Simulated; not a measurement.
# KIr: a trial structure relaxed, part 2 of 3

Where does KIr go from the start given, tungsten carbide type (P-6m2, No. 187)?

DFT r2SCAN, scalar-relativistic, plane waves, PAW. Earlier steps stand in the parts before.

### Step 3. Coarse relaxation

Contents of input.yaml:

```yaml
crystal:
  lattice:
    - [3.7687387683, 0.0, 0.0]
    - [-1.8843693841, 3.2638235136, 0.0]
    - [0.0, 0.0, 3.675834062]
  atoms:
    - { symbol: K, position: [0.0, 0.0, 0.0] }
    - { symbol: Ir, position: [0.6666666667, 0.3333333333, 0.5] }
basis:
  ecutwfc: 500
kpoints:
  mp_grid: { grid: [6, 6, 6] }
hamiltonian:
  xc: r2scan
scf:
  occupations: { method: gaussian, width: 0.1 }
  lower_state_search: "off"
output:
  forces: true
  stress: true
  eigenvalues: true
relax:
  adjacent_minimum: "off"
  f_tol: 0.04
  max_steps: 70
  cell: { stress_tol: 0.4 }
```

The run is started by

```
$ dft run input.yaml --threads 1 --pin off --max-ram 2560MiB --backend cpu --events-out ev --progress --plain --runs-dir out
```

The log of the run:

```text
Warning: RAYON_NUM_THREADS=1 ignored (pool sized by the plan → 1); use --threads N
Engine: dft, x86_64-unknown-linux-gnu
Pseudopotentials: kind: paw
Pseudopotential: K, paw, valence charge 9, recommended cutoff 500 eV (meta_gga), K.paw
Pseudopotential: Ir, paw, valence charge 17, recommended cutoff 500 eV (meta_gga), Ir.paw
Functional definition: r2SCAN
  parameter k0 = 0.174
  parameter k1 = 0.065
  parameter a1 = 4.9479
  exchange = r2scan_x(k0 = k0, k1 = k1, a1 = a1)
  correlation = r2scan_c
Crystal: 2 atoms, lattice volume = 45.215 Å³
Basis set: ecut = 500 eV, 1165 PW (Γ), exchange–correlation on 120×120×108 points (64 copies of the dense FFT grid, shifted against one another)
Bands: 17, of which v1, the nominal top of the filled ones, is band 13 counted from 1 (12 counted from 0)
Symmetry: 12 space group operations
Space group: P-6m2 (ITA 187), of the structure as read, at distance tolerance 3.6e-5 Å
k-points: 28 of 216 (time reversal used)
Non-local potential: K, projectors of the file, l = 0: 3, l = 1: 2, l = 2: 2
Non-local potential: Ir, projectors of the file, l = 0: 3, l = 1: 2, l = 2: 2, l = 3: 1
PAW form: soft (Blöchl's): semilocal exchange-correlation on the pseudo side does not see the compensation charge
PAW frozen core: K, regenerated for the run's functional (the file was generated under x = pbe(κ = 0.804, μ = 0.2195149727645171), c = pbe(β = 0.06672455060314922))
PAW frozen core: Ir, regenerated for the run's functional (the file was generated under x = pbe(κ = 0.804, μ = 0.2195149727645171), c = pbe(β = 0.06672455060314922))
PAW one-centre angular grid: K, 302 points (default); XC on 160 Gauss nodes
PAW one-centre angular grid: Ir, 590 points (default); XC on 160 Gauss nodes
Initial density: superposition of atomic densities (neutral atoms: chi_scale 0, normalization atom), corrected by the library's trained network
Initial wavefunctions: pseudopotential atomic-orbital guess
Functional: x = r2scan, c = r2scan; τ floored in thin density (d = 2e-4 eV/Å³)
SCF iter   1: F=-13486.364824 eV  HF=-13486.371979 eV  |F-HF|=7.15e-3  |Δ(HF+E_count)|=         —  Δρ=1.43e-2  dr2=1.03e-1  dr2_τ=7.45e-2  ethr=1.77e-3  ⟨swp⟩=5.4  Hψ=2555  notcnv=0
preconditioner: auto → LDOS  [metal: Δε(μ)=0.014 eV  Ē_g=10.030 eV  σ=0.100 eV  W_gap=0.08  n_scr=8 (ndim 8)  ℏωp=22.1 eV  f_vac=0.019  D(μ)=4.73/eV (n_scr^D=70)  β→1.0]
SCF iter   2: F=-13486.420678 eV  HF=-13486.421669 eV  |F-HF|=9.91e-4  |Δ(HF+E_count)|=   4.97e-2  Δρ=5.11e-3  dr2=7.62e-3  dr2_τ=6.80e-3  ethr=3.97e-4  ⟨swp⟩=2.2  Hψ=1082  notcnv=0
SCF iter   3: F=-13486.419135 eV  HF=-13486.425368 eV  |F-HF|=6.23e-3  |Δ(HF+E_count)|=   3.70e-3  Δρ=5.24e-3  dr2=9.75e-3  dr2_τ=9.56e-4  ethr=2.93e-5  ⟨swp⟩=2.0  Hψ=1033  notcnv=0
SCF iter   4: F=-13486.422751 eV  HF=-13486.423751 eV  |F-HF|=1.00e-3  |Δ(HF+E_count)|=   1.62e-3  Δρ=1.75e-3  dr2=1.40e-3  dr2_τ=1.15e-4  ethr=2.93e-5  ⟨swp⟩=2.5  Hψ=934  notcnv=0
SCF iter   5: F=-13486.423527 eV  HF=-13486.423548 eV  |F-HF|=2.14e-5  |Δ(HF+E_count)|=   2.03e-4  Δρ=5.35e-4  dr2=8.21e-5  dr2_τ=2.04e-5  ethr=5.39e-6  ⟨swp⟩=2.2  Hψ=719  notcnv=0
SCF iter   6: F=-13486.423548 eV  HF=-13486.423548 eV  |F-HF|=1.20e-7  |Δ(HF+E_count)|=   1.79e-7  Δρ=9.58e-5  dr2=2.47e-6  dr2_τ=9.41e-8  ethr=3.16e-7  ⟨swp⟩=2.7  Hψ=796  notcnv=0
SCF iter   7: F=-13486.423549 eV  HF=-13486.423549 eV  |F-HF|=2.65e-9  |Δ(HF+E_count)|=   7.60e-7  Δρ=1.58e-5  dr2=9.01e-8  dr2_τ=2.74e-9  ethr=3.85e-10  ⟨swp⟩=3.0  Hψ=2093  notcnv=0
SCF 1 converged in 7 iterations: F = -13486.423549 eV  dr2 = 9.01e-8
relax step   1: F+E_penalty+E_count = -13486.42354892 eV  Δ(F+E_penalty+E_count) = +0.000e0 eV  max|allowed force component| = 3.469e-17 eV/Å  Δτ_max = 0.0000 Å  P = +6.942 GPa  Ω = 45.215 Å³  (7 SCF iters, dr2 threshold 1.00e-7 eV, accepted)
Crystal: 2 atoms, lattice volume = 47.990 Å³
Basis set: ecut = 500 eV, 1191 PW (Γ), exchange–correlation on 120×120×108 points (64 copies of the dense FFT grid, shifted against one another)
Initial density: handed on by an earlier stage of this run
Initial wavefunctions: those handed on with the density
iter 1 solved again at ethr=9.51e-5 eV; its pass at ethr=3.10e-3 eV (dr2=2.47e-2 eV) is discarded
SCF iter   1: F=-13486.581276 eV  HF=-13486.422409 eV  |F-HF|=1.59e-1  |Δ(HF+E_count)|=         —  Δρ=7.82e-3  dr2=2.60e-2  dr2_τ=1.98e-1  ethr=9.51e-5  ⟨swp⟩=1.1  Hψ=3082  notcnv=0
preconditioner: auto → LDOS  [metal: Δε(μ)=0.027 eV  Ē_g=9.820 eV  σ=0.100 eV  W_gap=0.15  n_scr=8 (ndim 8)  ℏωp=21.4 eV  f_vac=0.020  D(μ)=4.88/eV (n_scr^D=70)  β→1.0]
SCF iter   2: F=-13486.538334 eV  HF=-13486.655900 eV  |F-HF|=1.18e-1  |Δ(HF+E_count)|=   2.33e-1  Δρ=2.13e-2  dr2=1.91e-1  dr2_τ=1.34e-2  ethr=9.51e-5  ⟨swp⟩=2.1  Hψ=1041  notcnv=0  recentre
SCF iter   3: F=-13486.592447 eV  HF=-13486.623970 eV  |F-HF|=3.15e-2  |Δ(HF+E_count)|=   3.19e-2  Δρ=1.04e-2  dr2=5.11e-2  dr2_τ=2.79e-3  ethr=9.51e-5  ⟨swp⟩=2.9  Hψ=1109  notcnv=0
SCF iter   4: F=-13486.608407 eV  HF=-13486.618213 eV  |F-HF|=9.81e-3  |Δ(HF+E_count)|=   5.76e-3  Δρ=5.49e-3  dr2=1.53e-2  dr2_τ=2.92e-4  ethr=9.51e-5  ⟨swp⟩=1.0  Hψ=644  notcnv=0
SCF iter   5: F=-13486.616160 eV  HF=-13486.616202 eV  |F-HF|=4.20e-5  |Δ(HF+E_count)|=   2.01e-3  Δρ=8.27e-4  dr2=2.89e-4  dr2_τ=1.10e-4  ethr=5.90e-5  ⟨swp⟩=1.3  Hψ=644  notcnv=0
SCF iter   6: F=-13486.615068 eV  HF=-13486.616657 eV  |F-HF|=1.59e-3  |Δ(HF+E_count)|=   4.55e-4  Δρ=2.56e-3  dr2=2.86e-3  dr2_τ=1.51e-4  ethr=1.11e-6  ⟨swp⟩=2.9  Hψ=928  notcnv=0
SCF iter   7: F=-13486.616144 eV  HF=-13486.616298 eV  |F-HF|=1.55e-4  |Δ(HF+E_count)|=   3.59e-4  Δρ=6.94e-4  dr2=2.64e-4  dr2_τ=1.23e-5  ethr=1.11e-6  ⟨swp⟩=2.7  Hψ=952  notcnv=0
SCF iter   8: F=-13486.616226 eV  HF=-13486.616277 eV  |F-HF|=5.15e-5  |Δ(HF+E_count)|=   2.08e-5  Δρ=3.99e-4  dr2=8.57e-5  dr2_τ=3.82e-6  ethr=1.01e-6  ⟨swp⟩=1.0  Hψ=588  notcnv=0
SCF iter   9: F=-13486.616251 eV  HF=-13486.616262 eV  |F-HF|=1.16e-5  |Δ(HF+E_count)|=   1.48e-5  Δρ=2.03e-4  dr2=1.94e-5  dr2_τ=9.97e-7  ethr=3.30e-7  ⟨swp⟩=1.0  Hψ=476  notcnv=0
SCF iter  10: F=-13486.616259 eV  HF=-13486.616260 eV  |F-HF|=1.30e-6  |Δ(HF+E_count)|=   2.42e-6  Δρ=6.70e-5  dr2=2.18e-6  dr2_τ=1.01e-7  ethr=7.46e-8  ⟨swp⟩=1.0  Hψ=476  notcnv=0
SCF iter  11: F=-13486.616260 eV  HF=-13486.616260 eV  |F-HF|=5.42e-10  |Δ(HF+E_count)|=   2.74e-7  Δρ=1.62e-6  dr2=9.18e-10  dr2_τ=1.49e-10  ethr=7.69e-10  ⟨swp⟩=3.0  Hψ=1714  notcnv=0
SCF 2 converged in 11 iterations: F = -13486.616260 eV  dr2 = 9.18e-10
relax step   2: F+E_penalty+E_count = -13486.61625974 eV  Δ(F+E_penalty+E_count) = -1.927e-1 eV  max|allowed force component| = 7.517e-18 eV/Å  Δτ_max = 0.0000 Å  P = +3.651 GPa  Ω = 47.990 Å³  energy of the carried Pulay correction = -7.362e-4 eV  (11 SCF iters, dr2 threshold 2.00e-7 eV, accepted)
Crystal: 2 atoms, lattice volume = 49.456 Å³
Basis set: ecut = 500 eV, 1215 PW (Γ), exchange–correlation on 120×120×108 points (64 copies of the dense FFT grid, shifted against one another)
iter 1 solved again at ethr=7.59e-5 eV; its pass at ethr=3.10e-3 eV (dr2=1.97e-2 eV) is discarded
SCF iter   1: F=-13486.764475 eV  HF=-13486.680994 eV  |F-HF|=8.35e-2  |Δ(HF+E_count)|=         —  Δρ=6.70e-3  dr2=2.05e-2  dr2_τ=1.25e-1  ethr=7.59e-5  ⟨swp⟩=1.1  Hψ=3129  notcnv=0
preconditioner: auto → LDOS  [metal: Δε(μ)=0.008 eV  Ē_g=9.715 eV  σ=0.100 eV  W_gap=0.04  n_scr=8 (ndim 8)  ℏωp=21.1 eV  f_vac=0.021  D(μ)=5.86/eV (n_scr^D=82)  β→1.0]
SCF iter   2: F=-13486.740857 eV  HF=-13486.832259 eV  |F-HF|=9.14e-2  |Δ(HF+E_count)|=   1.51e-1  Δρ=1.93e-2  dr2=1.55e-1  dr2_τ=9.96e-3  ethr=7.59e-5  ⟨swp⟩=2.0  Hψ=1036  notcnv=0  recentre
SCF iter   3: F=-13486.779602 eV  HF=-13486.806855 eV  |F-HF|=2.73e-2  |Δ(HF+E_count)|=   2.54e-2  Δρ=9.88e-3  dr2=4.64e-2  dr2_τ=2.34e-3  ethr=7.59e-5  ⟨swp⟩=2.6  Hψ=1099  notcnv=0
SCF iter   4: F=-13486.787556 eV  HF=-13486.803041 eV  |F-HF|=1.55e-2  |Δ(HF+E_count)|=   3.81e-3  Δρ=7.57e-3  dr2=2.64e-2  dr2_τ=7.97e-4  ethr=7.59e-5  ⟨swp⟩=1.0  Hψ=636  notcnv=0
SCF iter   5: F=-13486.791685 eV  HF=-13486.801246 eV  |F-HF|=9.56e-3  |Δ(HF+E_count)|=   1.80e-3  Δρ=6.30e-3  dr2=1.61e-2  dr2_τ=6.44e-4  ethr=7.59e-5  ⟨swp⟩=1.0  Hψ=588  notcnv=0
SCF iter   6: F=-13486.798352 eV  HF=-13486.799105 eV  |F-HF|=7.53e-4  |Δ(HF+E_count)|=   2.14e-3  Δρ=1.87e-3  dr2=1.53e-3  dr2_τ=1.27e-4  ethr=6.18e-5  ⟨swp⟩=2.1  Hψ=879  notcnv=0
SCF iter   7: F=-13486.798714 eV  HF=-13486.799074 eV  |F-HF|=3.59e-4  |Δ(HF+E_count)|=   3.13e-5  Δρ=1.21e-3  dr2=6.88e-4  dr2_τ=2.12e-5  ethr=5.89e-6  ⟨swp⟩=1.0  Hψ=612  notcnv=0
SCF iter   8: F=-13486.798951 eV  HF=-13486.799000 eV  |F-HF|=4.93e-5  |Δ(HF+E_count)|=   7.33e-5  Δρ=4.10e-4  dr2=8.71e-5  dr2_τ=3.81e-6  ethr=2.65e-6  ⟨swp⟩=1.0  Hψ=588  notcnv=0
SCF iter   9: F=-13486.798983 eV  HF=-13486.798996 eV  |F-HF|=1.28e-5  |Δ(HF+E_count)|=   4.63e-6  Δρ=2.15e-4  dr2=2.28e-5  dr2_τ=7.70e-7  ethr=3.35e-7  ⟨swp⟩=1.0  Hψ=476  notcnv=0
SCF iter  10: F=-13486.798992 eV  HF=-13486.798993 eV  |F-HF|=5.58e-7  |Δ(HF+E_count)|=   3.29e-6  Δρ=4.02e-5  dr2=9.67e-7  dr2_τ=3.77e-8  ethr=8.76e-8  ⟨swp⟩=1.0  Hψ=476  notcnv=0
SCF iter  11: F=-13486.798993 eV  HF=-13486.798993 eV  |F-HF|=7.02e-10  |Δ(HF+E_count)|=   7.14e-8  Δρ=3.27e-6  dr2=3.21e-9  dr2_τ=6.12e-10  ethr=7.69e-10  ⟨swp⟩=3.0  Hψ=1690  notcnv=0
SCF 3 converged in 11 iterations: F = -13486.798993 eV  dr2 = 3.21e-9
relax step   3: F+E_penalty+E_count = -13486.79899250 eV  Δ(F+E_penalty+E_count) = -1.827e-1 eV  max|allowed force component| = 5.782e-18 eV/Å  Δτ_max = 0.0000 Å  P = +1.703 GPa  Ω = 49.456 Å³  energy of the carried Pulay correction = -1.088e-3 eV  (11 SCF iters, dr2 threshold 2.00e-7 eV, accepted)
[... from here on, the SCF cycles and remarks between the steps are left out ...]
relax step   4: F+E_penalty+E_count = -13487.01078928 eV  Δ(F+E_penalty+E_count) = -2.118e-1 eV  max|allowed force component| = 5.204e-18 eV/Å  Δτ_max = 0.0000 Å  P = +0.012 GPa  Ω = 50.197 Å³  energy of the carried Pulay correction = -1.242e-3 eV  (14 SCF iters, dr2 threshold 2.00e-7 eV, accepted)
relax step   5: F+E_penalty+E_count = -13487.27550130 eV  Δ(F+E_penalty+E_count) = -2.647e-1 eV  max|allowed force component| = 3.151e-17 eV/Å  Δτ_max = 0.0000 Å  P = -1.765 GPa  Ω = 50.236 Å³  energy of the carried Pulay correction = -1.213e-3 eV  (13 SCF iters, dr2 threshold 2.00e-7 eV, accepted)
relax step   6: F+E_penalty+E_count = -13487.64674744 eV  Δ(F+E_penalty+E_count) = -3.712e-1 eV  max|allowed force component| = 2.476e-17 eV/Å  Δτ_max = 0.0000 Å  P = -3.478 GPa  Ω = 49.136 Å³  energy of the carried Pulay correction = -8.879e-4 eV  (8 SCF iters, dr2 threshold 2.00e-7 eV, accepted)
relax step   7: F+E_penalty+E_count = -13488.10711026 eV  Δ(F+E_penalty+E_count) = -4.604e-1 eV  max|allowed force component| = 1.330e-17 eV/Å  Δτ_max = 0.0000 Å  P = -5.521 GPa  Ω = 47.317 Å³  energy of the carried Pulay correction = -3.602e-4 eV  (6 SCF iters, dr2 threshold 2.00e-7 eV, accepted)
relax step   8: F+E_penalty+E_count = -13488.62969659 eV  Δ(F+E_penalty+E_count) = -5.226e-1 eV  max|allowed force component| = 2.486e-17 eV/Å  Δτ_max = 0.0000 Å  P = -7.531 GPa  Ω = 44.711 Å³  energy of the carried Pulay correction = +4.118e-4 eV  (6 SCF iters, dr2 threshold 2.00e-7 eV, accepted)
relax step   9: F+E_penalty+E_count = -13489.14014312 eV  Δ(F+E_penalty+E_count) = -5.104e-1 eV  max|allowed force component| = 3.614e-17 eV/Å  Δτ_max = 0.0000 Å  P = -5.531 GPa  Ω = 40.356 Å³  energy of the carried Pulay correction = +1.751e-3 eV  (7 SCF iters, dr2 threshold 2.00e-7 eV, accepted)
relax step  10: F+E_penalty+E_count = -13489.47939301 eV  Δ(F+E_penalty+E_count) = -3.392e-1 eV  max|allowed force component| = 9.830e-18 eV/Å  Δτ_max = 0.0000 Å  P = +0.878 GPa  Ω = 36.303 Å³  energy of the carried Pulay correction = +3.127e-3 eV  (7 SCF iters, dr2 threshold 2.00e-7 eV, accepted)
relax step  11: F+E_penalty+E_count = -13489.52291778 eV  Δ(F+E_penalty+E_count) = -4.352e-2 eV  max|allowed force component| = 1.793e-17 eV/Å  Δτ_max = 0.0000 Å  P = -2.104 GPa  Ω = 36.405 Å³  energy of the carried Pulay correction = +3.133e-3 eV  (7 SCF iters, dr2 threshold 2.00e-7 eV, accepted)
relax step  12: F+E_penalty+E_count = -13489.52801116 eV  Δ(F+E_penalty+E_count) = -5.093e-3 eV  max|allowed force component| = 2.718e-17 eV/Å  Δτ_max = 0.0000 Å  P = +0.459 GPa  Ω = 35.857 Å³  energy of the carried Pulay correction = +3.313e-3 eV  (6 SCF iters, dr2 threshold 2.00e-7 eV, accepted)
relax step  13: F+E_penalty+E_count = -13489.52813467 eV  Δ(F+E_penalty+E_count) = -1.235e-4 eV  max|allowed force component| = 1.850e-17 eV/Å  Δτ_max = 0.0000 Å  P = +0.024 GPa  Ω = 35.964 Å³  energy of the carried Pulay correction = +3.276e-3 eV  (5 SCF iters, dr2 threshold 2.00e-7 eV, accepted)
relax step  14: F+E_penalty+E_count = -13489.66449814 eV  Δ(F+E_penalty+E_count) = -1.364e-1 eV  max|allowed force component| = 1.850e-17 eV/Å  Δτ_max = 0.0000 Å  P = +4.433 GPa  Ω = 35.964 Å³  stress off target by 1.28e1 GPa  SCF on the basis re-selected at this cell (its energy is not comparable with the rows above)  (8 SCF iters)
relax step  15: F+E_penalty+E_count = -13489.72767075 eV  Δ(F+E_penalty+E_count) = -6.317e-2 eV  max|allowed force component| = 1.243e-17 eV/Å  Δτ_max = 0.0000 Å  P = +1.735 GPa  Ω = 36.868 Å³  energy of the carried Pulay correction = -2.820e-4 eV  (6 SCF iters, dr2 threshold 2.00e-7 eV, accepted)
relax step  16: F+E_penalty+E_count = -13489.74081047 eV  Δ(F+E_penalty+E_count) = -1.314e-2 eV  max|allowed force component| = 9.252e-18 eV/Å  Δτ_max = 0.0000 Å  P = +0.346 GPa  Ω = 37.426 Å³  energy of the carried Pulay correction = -4.390e-4 eV  (6 SCF iters, dr2 threshold 2.00e-7 eV, accepted)
relax step  17: F+E_penalty+E_count = -13489.74094406 eV  Δ(F+E_penalty+E_count) = -1.336e-4 eV  max|allowed force component| = 1.417e-17 eV/Å  Δτ_max = 0.0000 Å  P = -0.010 GPa  Ω = 37.541 Å³  energy of the carried Pulay correction = -4.865e-4 eV  (5 SCF iters, dr2 threshold 2.00e-7 eV, accepted)
Basis set: ecut = 500 eV, 945 PW (Γ), exchange–correlation on 96×96×180 points (64 copies of the dense FFT grid, shifted against one another)
iter 1 solved again at ethr=1.96e-6 eV; its pass at ethr=3.10e-3 eV (dr2=5.10e-4 eV) is discarded
SCF iter   1: F=-13489.741560 eV  HF=-13489.741383 eV  |F-HF|=1.77e-4  |Δ(HF+E_count)|=         —  Δρ=3.00e-4  dr2=1.57e-6  dr2_τ=1.03e-5  ethr=1.96e-6  ⟨swp⟩=2.7  Hψ=3810  notcnv=0
eigensolver tolerance schedule: the retry pair's looser diagonalisation over-reported the residual by 323.70 of it (diagonalisation noise at 0.26 of the residual, at the tolerance the schedule requests for it); recorded, not acted on — ethr = c·dr2/N_el stays at c = 1.0e-1
SCF iter   2: F=-13489.741550 eV  HF=-13489.741503 eV  |F-HF|=4.69e-5  |Δ(HF+E_count)|=   1.20e-4  Δρ=1.49e-4  dr2=3.48e-7  dr2_τ=4.47e-6  ethr=6.04e-9  ⟨swp⟩=2.0  Hψ=752  notcnv=0
SCF iter   3: F=-13489.741550 eV  HF=-13489.741550 eV  |F-HF|=1.51e-7  |Δ(HF+E_count)|=   4.70e-5  Δρ=1.43e-5  dr2=6.45e-8  dr2_τ=3.09e-8  ethr=1.34e-9  ⟨swp⟩=2.0  Hψ=754  notcnv=0
SCF iter   4: F=-13489.741550 eV  HF=-13489.741550 eV  |F-HF|=3.96e-8  |Δ(HF+E_count)|=   1.47e-7  Δρ=6.54e-6  dr2=1.28e-8  dr2_τ=5.11e-9  ethr=2.48e-10  ⟨swp⟩=2.0  Hψ=614  notcnv=0
SCF iter   5: F=-13489.741550 eV  HF=-13489.741550 eV  |F-HF|=3.27e-9  |Δ(HF+E_count)|=   4.39e-8  Δρ=1.98e-6  dr2=8.47e-10  dr2_τ=3.48e-10  ethr=4.92e-12  ⟨swp⟩=3.0  Hψ=1787  notcnv=0
SCF 18 converged in 5 iterations: F = -13489.741550 eV  dr2 = 8.47e-10
relax step  18: F+E_penalty+E_count = -13489.74155049 eV  Δ(F+E_penalty+E_count) = -6.064e-4 eV  max|allowed force component| = 1.214e-17 eV/Å  Δτ_max = 0.0000 Å  P = -0.004 GPa  Ω = 37.541 Å³  stress off target by 2.46e-2 GPa  SCF on the basis re-selected at this cell (its energy is not comparable with the rows above)  (5 SCF iters)
basis re-selected at this cell: Δ(F+E_penalty+E_count) = -6.064e-4 eV, ΔP = +0.007 GPa vs the last step (what re-selecting the basis moved, of the pressure what is left beyond the Pulay correction that the steps carried, after the strain that the cell walked since its last selection, with what the two solves' SCF thresholds leave and, on support functions, any second-order correction that the steps lacked; it is no measure of the basis error at this ecutwfc). The dense FFT grid was sized anew with the basis: this SCF ran on 24×24×45 points, the steps before it on 24×24×40, so part of this shift can come from that change (see relax.cell in the input reference). This SCF's stress stands 2.46e-2 GPa from its target on what of the cell is left free (relax.cell.stress_tol is 4.00e-1 GPa) and its largest allowed force component is 1.21e-17 eV/Å (relax.f_tol is 4.00e-2 eV/Å): within both
SCF converged after 5 iterations
Free energy (F): -13489.741550 eV
Harris-Foulkes:  -13489.741550 eV  (|F-HF|=3.27e-9)
Internal energy: -13489.732339 eV  (E = F + TS)
E sigma→0 (E₀):  -13489.736945 eV
Entropy (-TS):   -0.009211 eV (-4.606 meV/atom)
Fermi energy:    15.079722 eV
--- Per-component energies (eV) ---
  E_band       = -289.970321
  E_kinetic    = 878.543791
  E_local      = -2192.122320  (includes V_loc(G=0)·N_el)
  E_nonlocal   = 88.525052
  E_hartree    = 844.276734
  E_xc         = -389.236634
  E_vxc        = -519.407993  (∫ρ·V_xc dr)
  E_paw        = -10038.054009  (= ΣΔE_a)
  E_vpaw       = -265.708207  (= ΣTr[D̂ρ^β])
  E_aug_tail   = -0.000020  (compensation charges beyond the density's cutoff)
  E_vtau       = 31.644637  (kinetic-family band-sum trace: ∫τ·v_τ [+ j·A + Jᵃ·Aᵃ] dr)
  E_ewald      = -2681.151855
  E_core_change = -0.513079  (= ΣΔE_core)
  E_smearing   = -0.009211  (= −TS)
  E_closure    = -0.000000  (closes the sum)
  Σ components = -13489.741550   (vs F -13489.741550, Δ=0.00e0)
--- Forces (eV/Å), atoms counted from 1 ---
  atom   1  K      0.00000000    -0.00000000     0.00000000
  atom   2  Ir    -0.00000000    -0.00000000     0.00000000
  max |Σ_I F_I| component: 3.12e-17 eV/Å
--- Stress (GPa, compression-positive) ---
       -0.017576      -0.000000       0.000000
       -0.000000      -0.017576       0.000000
        0.000000       0.000000       0.024645
  P = ⅓ Tr σ = -0.0035 GPa (-0.035 kbar)
--- Band table (eV; the first three rows and the last of 28) ---
  k-point 0: bands = ["-78.5922", "-34.7691", "-34.7691", "-34.5045", "-19.5214", "-1.8252", "-0.3151", "-0.3151", "7.4049", "11.6699", "12.7703", "12.7703", "15.2775", "15.2775", "16.3136", "17.3370", "20.8587"]
  k-point 1: bands = ["-78.5922", "-34.7691", "-34.7691", "-34.5045", "-19.5205", "-1.8496", "-0.3151", "-0.3151", "7.5167", "11.7953", "12.7683", "12.7683", "15.2759", "15.2759", "15.6685", "17.5131", "20.8790"]
  k-point 2: bands = ["-78.5922", "-34.7691", "-34.7691", "-34.5046", "-19.5188", "-1.8978", "-0.3152", "-0.3152", "7.7453", "12.1864", "12.7643", "12.7643", "14.5195", "15.2724", "15.2724", "17.6353", "20.9208"]
  k-point 27: bands = ["-78.5557", "-35.0945", "-35.0938", "-34.4327", "-18.5341", "-2.7701", "-2.7651", "-0.9284", "12.1747", "12.3329", "12.3541", "12.4283", "13.1485", "18.5316", "18.9729", "19.5669", "20.4391"]
--- Relaxed structure (16 steps of the walk, 16 accepted, 2 SCFs on fresh bases) ---
  F+E_penalty+E_count = -13489.74155049 eV   max|allowed force component| = 1.214e-17 eV/Å   (the final SCF, on the basis selected at the relaxed cell)
  cell:  # Å, volume = 37.5410 Å³
    - [2.802448695604974, -2.146600206815983e-11, 1.7096844139361536e-17]
    - [-1.401224347783897, 2.4269917632072047, -8.548422069567357e-18]
    - [1.6675382907549838e-17, -2.1858962011290204e-33, 5.51949470561081]
  atoms:
    - { symbol: K, position: [-2.7755575615628914e-17, 7.0810076696631944e-34, -3.5530782076245286e-35] }
    - { symbol: Ir, position: [0.6666666666666665, 0.3333333333333332, 0.49999999999999994] }
```

Run time: 59 s. Hardware: 1 thread of Intel Xeon 6975P-C (Granite Rapids), shared host; peak memory 0.5 GiB.

The steps of the relaxation:

```
step  energy from step 1 (eV/cell)  largest force component (eV/Å)  pressure (GPa)  volume (Å³)
   1                        0.0000                          0.0000            6.94        45.21
   2                       -0.1927                          0.0000            3.65        47.99
   3                       -0.3754                          0.0000            1.70        49.46
   4                       -0.5872                          0.0000            0.01        50.20
   5                       -0.8520                          0.0000           -1.77        50.24
   6                       -1.2232                          0.0000           -3.48        49.14
   7                       -1.6836                          0.0000           -5.52        47.32
   8                       -2.2061                          0.0000           -7.53        44.71
   9                       -2.7166                          0.0000           -5.53        40.36
  10                       -3.0558                          0.0000            0.88        36.30
  11                       -3.0994                          0.0000           -2.10        36.40
  12                       -3.1045                          0.0000            0.46        35.86
  13                       -3.1046                          0.0000            0.02        35.96
  14                       -3.2409                          0.0000            4.43        35.96
  15                       -3.3041                          0.0000            1.73        36.87
  16                       -3.3173                          0.0000            0.35        37.43
  17                       -3.3174                          0.0000           -0.01        37.54
  18                       -3.3180                          0.0000            0.00        37.54
```

Step 1 is the start. Steps 14, 18 each repeat the geometry before them on a plane-wave basis chosen anew, so the energy can jump there without any move.

|  | before | after | change |
| --- | --- | --- | --- |
| a (Å) | 3.769 | 2.802 | -25.6 % |
| b (Å) | 3.769 | 2.802 | -25.6 % |
| c (Å) | 3.676 | 5.519 | +50.2 % |
| volume (Å³/atom) | 22.61 | 18.77 | -17.0 % |
| shortest distance (Å) | 2.848 | 2.802 | -1.6 % |
| space group (0.01 Å) | P-6m2 | P-6m2 | same |

The run keeps the 12 symmetry operations of the start, so it could not have lowered the symmetry.

(Continued in part 3 of 3.)
